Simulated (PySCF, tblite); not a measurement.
**C6H9BrF2Si: geometry, infrared bands and NMR shifts**

Aim: predict the infrared bands and NMR shifts of C6H9BrF2Si (`C=C(C[SiH3])C/C(F)=C(\F)Br`).

The runs use tblite 0.8.0 and PySCF 2.14.0, with density-fitted response routines of our own; the level of theory stands in each step. All values are computed, except where a source is named. Atoms are numbered from 0 throughout.

## (1) Starting geometry

19 atoms, charge 0, multiplicity 1; geometry from: force field or distance geometry start.

Bonds of the start (Å): C0–C1 1.33, C1–C2 1.48, C2–Si3 1.87, C1–C4 1.47, C4–C5 1.48, C5–F6 1.38, C5–C7 1.33, C7–F8 1.37, C7–Br9 1.92, C0–H10 1.09, C0–H11 1.09, C2–H12 1.12, C2–H13 1.12, Si3–H14 1.46, Si3–H15 1.48, Si3–H16 1.46, C4–H17 1.12, C4–H18 1.11.

## (2) Relaxing the molecule with GFN2-xTB

The job: settings as JSON, then the geometry in Å.

```
{"job": {"kind": "relax", "xc": "GFN2-xTB", "basis": "xTB"}, "charge": 0, "multiplicity": 1}
C     -0.734300    -2.221100    -0.255700
C     -0.355900    -0.951200    -0.118500
C     -1.115600    -0.112000     0.828800
Si    -1.890500     1.382700     0.013200
C      0.819500    -0.501500    -0.879400
C      1.858000    -0.050100     0.076700
F      2.354900    -0.949500     0.990500
C      2.358600     1.183800     0.117900
F      1.887800     2.102600    -0.786000
Br     3.697300     1.653700     1.412800
H     -1.592600    -2.650300     0.268800
H     -0.172000    -2.850300    -0.946800
H     -0.496900     0.209700     1.702300
H     -1.943700    -0.721800     1.266700
H     -1.224000     2.645000     0.327400
H     -3.278900     1.527300     0.511000
H     -1.963500     1.243500    -1.442100
H      1.184500    -1.305500    -1.563200
H      0.597300     0.374400    -1.531900
```

Launch:

```
> OMP_NUM_THREADS=1 python probes_run.py task.json out
```

The driver reads the jobs from task.json and runs them one after another.

The log of the run:

```text
step      E/eV     max force
  0    -888.19261    2.216
  1    -888.35410    1.293
  2    -888.40226    0.765
  3    -888.44258    0.498
  4    -888.48903    0.445
  5    -888.50535    0.452
  6    -888.52428    0.371
  7    -888.53786    0.300
  8    -888.54791    0.219
  9    -888.55395    0.180
 10    -888.55854    0.146
 11    -888.56169    0.145
 12    -888.56396    0.115
 13    -888.56593    0.131
 14    -888.56802    0.111
 15    -888.57012    0.094
 16    -888.57199    0.098
 17    -888.57357    0.097
 18    -888.57499    0.097
 19    -888.57621    0.076
 20    -888.57712    0.066
 21    -888.57778    0.061
 22    -888.57830    0.049
 23    -888.57877    0.056
 24    -888.57925    0.052
 25    -888.57974    0.053
 26    -888.58023    0.057
 27    -888.58070    0.060
 28    -888.58118    0.046
 29    -888.58174    0.060
 30    -888.58246    0.077
 31    -888.58328    0.069
 32    -888.58402    0.067
 33    -888.58467    0.054
 34    -888.58537    0.073
 35    -888.58623    0.088
 36    -888.58712    0.074
 37    -888.58784    0.065
 38    -888.58847    0.074
 39    -888.58919    0.079
 40    -888.59010    0.085
 41    -888.59104    0.091
 42    -888.59183    0.066
 43    -888.59257    0.080
 44    -888.59352    0.093
 45    -888.59468    0.075
 46    -888.59562    0.068
 47    -888.59617    0.056
 48    -888.59657    0.059
 49    -888.59706    0.061
 50    -888.59779    0.094
 51    -888.59876    0.117
 52    -888.59979    0.082
 53    -888.60069    0.090
 54    -888.60167    0.081
 55    -888.60258    0.062
 56    -888.60338    0.057
 57    -888.60393    0.064
 58    -888.60452    0.070
 59    -888.60501    0.065
 60    -888.60555    0.060
 61    -888.60629    0.070
 62    -888.60736    0.101
 63    -888.60875    0.097
 64    -888.61007    0.083
 65    -888.61105    0.061
 66    -888.61143    0.065
 67    -888.61263    0.063
 68    -888.61326    0.068
 69    -888.61375    0.048
 70    -888.61397    0.051
 71    -888.61427    0.053
 72    -888.61462    0.053
 73    -888.61520    0.050
 74    -888.61557    0.047
 75    -888.61613    0.059
 76    -888.61659    0.064
 77    -888.61705    0.064
 78    -888.61761    0.064
 79    -888.61812    0.079
 80    -888.61896    0.066
 81    -888.61959    0.049
 82    -888.62037    0.070
 83    -888.62071    0.048
 84    -888.62159    0.055
 85    -888.62252    0.051
 86    -888.62304    0.059
 87    -888.62365    0.073
 88    -888.62438    0.103
 89    -888.62510    0.044
 90    -888.62586    0.052
 91    -888.62615    0.061
 92    -888.62666    0.069
 93    -888.62743    0.048
 94    -888.62773    0.036
 95    -888.62796    0.026
 96    -888.62809    0.024
 97    -888.62819    0.026
 98    -888.62827    0.024
 99    -888.62835    0.023
100    -888.62842    0.018
101    -888.62846    0.017
102    -888.62851    0.013
103    -888.62854    0.012
104    -888.62856    0.012
105    -888.62859    0.011
106    -888.62862    0.014
107    -888.62866    0.016
108    -888.62870    0.017
109    -888.62874    0.015
110    -888.62877    0.014
111    -888.62882    0.016
112    -888.62890    0.022
113    -888.62902    0.026
114    -888.62912    0.026
115    -888.62922    0.028
116    -888.62932    0.028
117    -888.62945    0.034
118    -888.62956    0.023
119    -888.62961    0.022
120    -888.62964    0.014
121    -888.62968    0.021
122    -888.62978    0.034
123    -888.62990    0.036
124    -888.63003    0.029
125    -888.63010    0.019
126    -888.63015    0.022
127    -888.63022    0.036
128    -888.63031    0.044
129    -888.63042    0.035
130    -888.63049    0.017
131    -888.63052    0.014
132    -888.63055    0.017
133    -888.63060    0.026
134    -888.63066    0.030
135    -888.63075    0.027
136    -888.63086    0.027
137    -888.63101    0.034
138    -888.63119    0.039
139    -888.63135    0.032
140    -888.63146    0.021
141    -888.63154    0.019
142    -888.63166    0.030
143    -888.63186    0.046
144    -888.63215    0.048
145    -888.63243    0.041
146    -888.63270    0.049
147    -888.63300    0.050
148    -888.63328    0.067
149    -888.63353    0.079
150    -888.63403    0.047
151    -888.63447    0.045
152    -888.63465    0.035
153    -888.63486    0.032
154    -888.63506    0.029
155    -888.63531    0.031
156    -888.63553    0.029
157    -888.63568    0.031
158    -888.63584    0.032
159    -888.63596    0.024
160    -888.63606    0.023
161    -888.63614    0.022
162    -888.63621    0.020
163    -888.63629    0.018
164    -888.63641    0.020
165    -888.63655    0.023
166    -888.63662    0.038
167    -888.63673    0.025
168    -888.63680    0.021
169    -888.63693    0.018
170    -888.63700    0.018
171    -888.63709    0.017
172    -888.63717    0.014
173    -888.63721    0.013
174    -888.63724    0.013
175    -888.63728    0.012
176    -888.63732    0.015
177    -888.63736    0.013
178    -888.63740    0.016
179    -888.63744    0.011
180    -888.63747    0.013
181    -888.63751    0.013
182    -888.63755    0.012
183    -888.63758    0.013
184    -888.63761    0.012
185    -888.63765    0.010
186    -888.63767    0.012
187    -888.63769    0.014
188    -888.63771    0.013
189    -888.63772    0.008
```

The steps of the relaxation: (not every step is listed)

```
step  energy from step 0 (eV)  largest force (eV/Å)
   0                   0.0000                2.2159
   1                  -0.1615                1.2935
   2                  -0.2097                0.7654
   3                  -0.2500                0.4981
   4                  -0.2964                0.4452
   5                  -0.3127                0.4523
   6                  -0.3317                0.3706
   7                  -0.3453                0.3005
   8                  -0.3553                0.2190
  25                  -0.3871                0.0530
  42                  -0.3992                0.0659
  59                  -0.4124                0.0650
  76                  -0.4240                0.0640
  93                  -0.4348                0.0481
 110                  -0.4362                0.0142
 127                  -0.4376                0.0362
 144                  -0.4395                0.0480
 161                  -0.4435                0.0216
 178                  -0.4448                0.0161
 184                  -0.4450                0.0121
 185                  -0.4450                0.0102
 186                  -0.4451                0.0116
 187                  -0.4451                0.0144
 188                  -0.4451                0.0126
 189                  -0.4451                0.0083
```

Close pairs (by a distance rule), those that changed most:

```
  bond  before (Å)  after (Å)  change (Å)
 C1–C4       1.471      1.515      +0.045
C2–Si3       1.871      1.914      +0.044
 C7–F8       1.372      1.338      -0.034
C7–Br9       1.921      1.887      -0.034
 C5–F6       1.375      1.343      -0.032
C2–H13       1.118      1.090      -0.028
C2–H12       1.118      1.090      -0.027
C4–H17       1.117      1.092      -0.025
```

The end geometry stands in the next job.

## (3) Vibrational analysis with GFN2-xTB

The job: settings as JSON, then the geometry in Å.

```
{"job": {"kind": "ir", "xc": "GFN2-xTB", "basis": "xTB"}, "charge": 0, "multiplicity": 1}
C     -0.666976    -2.098080    -0.246703
C     -0.316616    -0.826896    -0.124819
C     -1.048327     0.150970     0.728297
Si    -2.306496     1.177491    -0.285796
C      0.878172    -0.273882    -0.875392
C      2.042677    -0.162066     0.054637
F      2.644421    -1.322714     0.362063
C      2.493325     0.952180     0.623789
F      1.939197     2.138597     0.348331
Br     3.931645     1.061367     1.840441
H     -1.507428    -2.503435     0.289969
H     -0.130033    -2.783551    -0.879788
H     -0.344551     0.829926     1.210655
H     -1.583518    -0.377171     1.517191
H     -1.591523     1.970996    -1.288239
H     -3.019867     2.060717     0.635375
H     -3.225363     0.254318    -0.951109
H      1.154601    -0.950862    -1.685828
H      0.646856     0.711344    -1.280537
```

The log of the run:

```text
mode    cm-1     km/mol
  1      15.9      0.19
  2      34.1      0.07
  3      54.8      0.12
  4      70.9      0.12
  5     108.2      0.09
  6     131.0      1.42
  7     159.2      0.54
  8     165.7      2.30
  9     244.3      0.46
 10     305.0     16.79
 11     356.9      8.84
 12     388.5      2.88
 13     414.7      1.28
 14     445.2      2.23
 15     461.4      6.40
 16     510.4     30.77
 17     534.1     34.44
 18     578.4      6.08
 19     619.6     27.00
 20     691.2     11.21
 21     757.3     20.98
 22     766.1    117.56
 23     785.0    158.42
 24     792.2    437.49
 25     801.3    126.47
 26     870.7     10.35
 27     889.2     13.50
 28     905.8     21.24
 29     951.5     44.79
 30     985.0     18.29
 31    1085.4     89.52
 32    1118.9     54.60
 33    1150.9     29.07
 34    1211.7     56.42
 35    1225.0     76.37
 36    1265.4      1.04
 37    1271.8     57.76
 38    1413.2      1.34
 39    1436.1      5.10
 40    1470.1      0.57
 41    1702.9      7.15
 42    1716.4     29.66
 43    2255.8    298.93
 44    2278.9    211.80
 45    2282.2    332.45
 46    2985.0     27.78
 47    2988.2     10.36
 48    2998.2     24.56
 49    3004.9     11.97
 50    3108.2     13.54
 51    3133.2     36.69
```

Which atoms move in the most intense modes:

```
cm⁻¹  km/mol                                   atoms
 766   117.6                      H15 44 %, H16 34 %
 785   158.4                      H14 50 %, H16 36 %
 792   437.5  H14 34 %, H15 28 %, H16 19 %, Si3 13 %
 801   126.5   C2 25 %, H12 25 %, H13 18 %, H15 10 %
1085    89.5    C7 21 %, H18 18 %, H17 13 %, F8 11 %
2256   298.9                                H14 96 %
2279   211.8                                H16 91 %
2282   332.4                                H15 91 %
```

## (4) Shielding tensors: PBE0/pcSseg-1

Settings changed since step 3:

```diff
@@ -1,2 +1,2 @@
-{"job": {"kind": "ir", "xc": "GFN2-xTB", "basis": "xTB"}, "charge": 0, "multiplicity": 1}
+{"job": {"kind": "nmr", "xc": "PBE0", "basis": "pcSseg-1"}, "charge": 0, "multiplicity": 1}
 C     -0.666976    -2.098080    -0.246703
```

Level: GIAO PBE0/pcSseg-1 NMR shielding, non-relativistic, gas phase.

The log of the run:

```text
coarse grid: 77672 points
cycle   1  E = -3296.0007259321  dE =  6.633e-02  |g| = 9.619e-01  |ddm| = 4.111e+00
cycle   2  E = -3295.8986774657  dE =  1.020e-01  |g| = 1.083e+00  |ddm| = 1.404e+00
cycle   3  E = -3296.0878075513  dE = -1.891e-01  |g| = 2.778e-01  |ddm| = 1.066e+00
cycle   4  E = -3296.1007314140  dE = -1.292e-02  |g| = 7.863e-02  |ddm| = 2.595e-01
cycle   5  E = -3296.1018079043  dE = -1.076e-03  |g| = 2.384e-02  |ddm| = 8.386e-02
cycle   6  E = -3296.1019168701  dE = -1.090e-04  |g| = 6.764e-03  |ddm| = 2.443e-02
cycle   7  E = -3296.1019265001  dE = -9.630e-06  |g| = 1.575e-03  |ddm| = 8.052e-03
final grid: 163808 points
cycle   8  E = -3296.1018998604  dE =  7.742e-07  |g| = 2.420e-03  |ddm| = 4.920e-03
cycle   9  E = -3296.1018969940  dE =  2.866e-06  |g| = 4.166e-03  |ddm| = 6.323e-03
cycle  10  E = -3296.1019013595  dE = -4.366e-06  |g| = 3.822e-04  |ddm| = 3.928e-03
cycle  11  E = -3296.1019013963  dE = -3.685e-08  |g| = 5.039e-05  |ddm| = 3.583e-04
cycle  12  E = -3296.1019013967  dE = -3.292e-10  |g| = 1.356e-05  |ddm| = 4.447e-05
converged SCF energy = -3296.1019013967

GIAO shielding tensors (ppm)
atom      isotropic    diamagn.    paramagn.     s11        s22        s33       span
  0 C       66.418     252.357    -185.938    -37.953     91.893    145.315    183.268
  1 C       36.552     262.561    -226.008    -84.188     39.454    154.391    238.580
  2 C      167.010     250.950     -83.940    151.798    156.640    192.593     40.796
  3 Si     415.657     879.576    -463.919    370.982    413.272    462.718     91.735
  4 C      146.410     248.179    -101.770    127.642    147.793    163.795     36.153
  5 C       26.595     253.063    -226.468    -53.425     52.090     81.120    134.544
  6 F      311.910     471.942    -160.032    252.269    331.489    351.973     99.704
  7 C       32.514     243.649    -211.135    -23.402     48.351     72.593     95.995
  8 F      299.465     475.976    -176.510    251.030    286.904    360.462    109.432
  9 Br    2021.832    3119.941   -1098.109   1612.197   1631.943   2821.356   1209.159
 10 H       26.492      31.791      -5.298     23.161     25.158     31.158      7.997
 11 H       26.433      31.742      -5.309     22.623     25.284     31.392      8.769
 12 H       29.971      32.297      -2.326     24.892     29.922     35.098     10.205
 13 H       29.723      31.784      -2.061     25.745     28.029     35.395      9.649
 14 H       27.693      29.244      -1.551     23.773     27.662     31.643      7.871
 15 H       27.685      28.536      -0.850     24.356     25.210     33.489      9.133
 16 H       27.992      29.036      -1.045     24.514     26.355     33.106      8.592
 17 H       28.797      31.272      -2.475     24.713     27.753     33.926      9.213
 18 H       28.179      31.984      -3.806     25.601     28.208     30.727      5.126
```

Wall time 1.9 min (1 thread of Arm Neoverse N1, shared host); peak memory 1.1 GiB.

The references, computed at this level on geometries of the same kind, shield at (ppm): ¹H TMS 31.72, ¹³C TMS 186.9, ²⁹Si TMS 349.2, ¹⁹F CFCl3 170.9, ⁷⁹Br HBr 2622. Their shielding less the atom's gives the shift. The references are single molecules in the gas phase, so shifts against H2O, NH3, PH3, H3PO4 or CFCl3 are not on the usual liquid scales and can be off by tens of ppm. Atoms listed in one row are averaged.

```
        atoms                                  environment  σ (ppm)  δ (ppm)  δ scaled to CDCl3
           C5              fully substituted alkene carbon     26.6    160.3              154.6
           C7              fully substituted alkene carbon     32.5    154.4              133.9
           C1              fully substituted alkene carbon     36.6    150.4              144.8
           C0                         terminal =CH2 carbon     66.4    120.5              115.7
           C4                              allylic sp3 CH2    146.4     40.5               37.6
           C2                 allylic sp3 CH2 bonded to Si    167.0     19.9               17.5
          H11           hydrogen on a terminal =CH2 carbon    26.43     5.28               5.09
          H10           hydrogen on a terminal =CH2 carbon    26.49     5.22               5.03
H14, H15, H16            hydrogen on a silicon bonded to C    27.79     3.93                  –
     H17, H18               hydrogen on an allylic sp3 CH2    28.49     3.23               3.15
     H12, H13  hydrogen on an allylic sp3 CH2 bonded to Si    29.85     1.87               1.87
          Si3                     silicon bonded to C, 3 H    415.7    -66.5                  –
           F8                             vinylic fluorine    299.5   -128.5                  –
           F6                             vinylic fluorine    311.9   -141.0                  –
          Br9                          bromine bonded to C     2022      600                  –
```

The scaled column applies a straight-line fit of computed shieldings to shifts measured in CDCl3, with any fitted terms for Cl, Br or S neighbours, and one for carbons that bear F (root-mean-square error 0.16 ppm for H, 1.9 ppm for C).

Charges from the same density, by scheme (e):

```
atoms  Mulliken    IAO  Hirshfeld  ESP fit
   C0     -0.04  -0.34      -0.11    -0.60
   C1     -0.44   0.03       0.01     0.29
   C2     -0.40  -0.54      -0.16    -0.54
  Si3      0.52   0.61       0.32     0.41
   C4     -0.12  -0.28      -0.07    -0.40
   C5      0.27   0.25       0.06     0.43
   F6     -0.26  -0.26      -0.07    -0.20
   C7      0.16   0.13       0.04    -0.28
   F8     -0.25  -0.25      -0.06    -0.03
  Br9     -0.04   0.06       0.00     0.06
```

Mayer bond orders: C0–C1 1.97, C1–C2 1.03, C2–Si3 0.89, C1–C4 1.01, C4–C5 1.02, C5–F6 0.98, C5–C7 1.58, C7–F8 0.95, C7–Br9 1.09.

## (5) Results

```
                                                              quantity                                       value
                             strongest single infrared mode (GFN2-xTB)                        792 cm⁻¹, 437 km/mol
                                          zero-point energy (GFN2-xTB)                               79.9 kcal/mol
                                ¹³C shifts against TMS (PBE0/pcSseg-1)  160.3, 154.4, 150.4, 120.5, 40.5, 19.9 ppm
¹H shifts against TMS (PBE0/pcSseg-1, means over atoms taken as alike)            5.28, 5.22, 3.93, 3.23, 1.87 ppm
                               ²⁹Si shifts against TMS (PBE0/pcSseg-1)                                   -66.5 ppm
                              ¹⁹F shifts against CFCl3 (PBE0/pcSseg-1)                          -128.5, -141.0 ppm
                               ⁷⁹Br shifts against HBr (PBE0/pcSseg-1)                                     600 ppm
```

**Reading.** Over 189 steps the energy fell by 0.445 eV; of the close pairs, C1–C4 changed most, 1.471 to 1.515 Å. All 51 modes are real, so the xTB geometry is a minimum. The strongest single mode, at 792 cm⁻¹, is carried by H14, H15, H16, Si3. Unscaled tight-binding wavenumbers are off by several per cent, some by more. Its intensities can rank the bands wrongly. C7 stands next to heavy halogen, whose spin-orbit shielding this run leaves out, so the computed shift lies too far downfield, most of all for carbon beside Br or I. At PBE0/pcSseg-1: The largest span, 1209 ppm, is at Br9, where the paramagnetic term is -1098 ppm. Spin-orbit coupling is left out, which matters for shieldings and couplings at and beside the heavy atoms.
